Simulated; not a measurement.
# Sn2SeS: a trial structure relaxed, part 4 of 4

Where does this trial cell of Sn2SeS go when cell and atoms are let free, and does the end survive a random kick?

DFT PBE, scalar-relativistic, plane waves, PAW. The steps go on from the part before.

### 8 A further run, with the input changed

input.yaml reads:

```yaml
crystal:
  lattice:
    - [4.5494516018, 0.0, 0.0608766978]
    - [0.0, 4.1124126065, 0.0]
    - [-0.0912117309, 0.0, 11.5646722309]
  atoms:
    - { symbol: Sn, position: [0.8568709349, 0.25, 0.6134532174] }
    - { symbol: Sn, position: [0.38846363, 0.75, 0.8715003808] }
    - { symbol: Sn, position: [0.61153637, 0.25, 0.1284996192] }
    - { symbol: Sn, position: [0.1431290651, 0.75, 0.3865467826] }
    - { symbol: Se, position: [0.0271270696, 0.75, 0.1500757238] }
    - { symbol: Se, position: [0.9728729304, 0.25, 0.8499242762] }
    - { symbol: S, position: [0.518631011, 0.25, 0.3558694951] }
    - { symbol: S, position: [0.481368989, 0.75, 0.6441305049] }
basis:
  ecutwfc: 420
kpoints:
  mp_grid: { grid: [6, 8, 4] }
hamiltonian:
  xc: pbe
scf:
  occupations: { method: gaussian, width: 0.02 }
  convergence: { dr2_threshold: 0.0001 }
output:
  forces: true
  eigenvalues: true
  stress: true
```

The run is started by

```sh
> dft run input.yaml --threads 4 --pin off --max-ram 8192MiB --backend cpu --events-out ev --progress --plain --runs-dir out
```

The program printed, shortened:

```text
Warning: scf.convergence.dr2_threshold = 1e-4 eV is looser than this run's default, which is 1e-7 eV or tighter. The error in the forces grows as the threshold's square root, so leave the key out unless less accurate forces are enough
Warning: output.stress: scf.convergence.dr2_threshold = 1e-4 eV is looser than the 8e-10 eV advised for a printed stress (1e-10 eV for each atom of the cell: 8). What an SCF threshold leaves in a stress goes as its square root, and in the free energy as the threshold itself, and one [...]
Warning: RAYON_NUM_THREADS=4 ignored (pool sized by the plan → 4); use --threads N
[...]
Pseudopotentials: kind: paw
[...]
Fermi energy:    8.200793 eV
[...]
--- Forces (eV/Å), atoms counted from 1 ---
  atom   1  Sn     0.00059080     0.00000000    -0.00139822
  atom   2  Sn    -0.00022828     0.00000000     0.00145917
  atom   3  Sn     0.00022828    -0.00000000    -0.00145917
  atom   4  Sn    -0.00059080    -0.00000000     0.00139822
  atom   5  Se    -0.00143369     0.00000000    -0.00248496
  atom   6  Se     0.00143369    -0.00000000     0.00248496
  atom   7  S     -0.00150742     0.00000000     0.00050444
  atom   8  S      0.00150742    -0.00000000    -0.00050444
[...]
--- Stress (GPa, compression-positive) ---
        0.002110      -0.000000      -0.001059
       -0.000000      -0.004920      -0.000000
       -0.001059      -0.000000       0.009608
  P = ⅓ Tr σ = 0.0023 GPa (0.023 kbar)
--- Band table (eV; the first three rows and the last of 70) ---
[...]
```

Wall time 12 s (4 threads of Arm Neoverse V1, shared host); peak memory 1 GiB.

### 9 Checking the result

The run converged and reported no error, with warnings (force scf threshold loose, stress scf threshold loose). Its log warns: «scf.convergence.dr2_threshold = 1e-4 eV is looser than this run's default, which is 1e-7 eV or tighter. The error in the forces grows as the threshold's square root ...»

The threshold asked is loose, but the program put off the close and ended at dr2 = 2.3e-7, so little accuracy was lost here.

The way back: delete scf.convergence.dr2_threshold (the default then holds).

```
    run     ending  energy change  pressure (GPa)  gap (eV)  force (eV/Å)  cycles     time
 step 7  converged              0             0.0      0.73          0.00       -  2.2 min
altered  converged   0.0 meV/atom             0.0      0.73          0.00       6     12 s
```

Same state: the changed convergence setting leaves the energy within 0.5 meV/atom.

### 10 Summary of results

The summary covers parts 1 to 4.

```
                                    quantity                                                                       value
symmetry at the first end (tolerance 0.02 Å)                                                 space group P2_1/m (No. 11)
                           conventional cell  a = 4.550 Å, b = 4.112 Å, c = 11.562 Å, α = 90.00°, β = 90.31°, γ = 90.00°
                                      volume                                                               27.04 Å³/atom
           energy over the elements, grey Sn                                                               -0.44 eV/atom
                             gap on the mesh                                                                     0.73 eV
```

In words: The space group P2_1/m (No. 11) is kept, at nearly the size of the first guess. It lies below the elements, which doesn't yet make it stable: competing phases were not computed in this session. It survived the kick, though modes of other wave vectors, which need another repeat, weren't probed. Where a structure here is layered, its layers are held mostly by dispersion, which this level lacks, so their spacing and the stiffness across them are unreliable there.

Spin-orbit coupling is left out, though the cell holds Sn; it can move the gap.
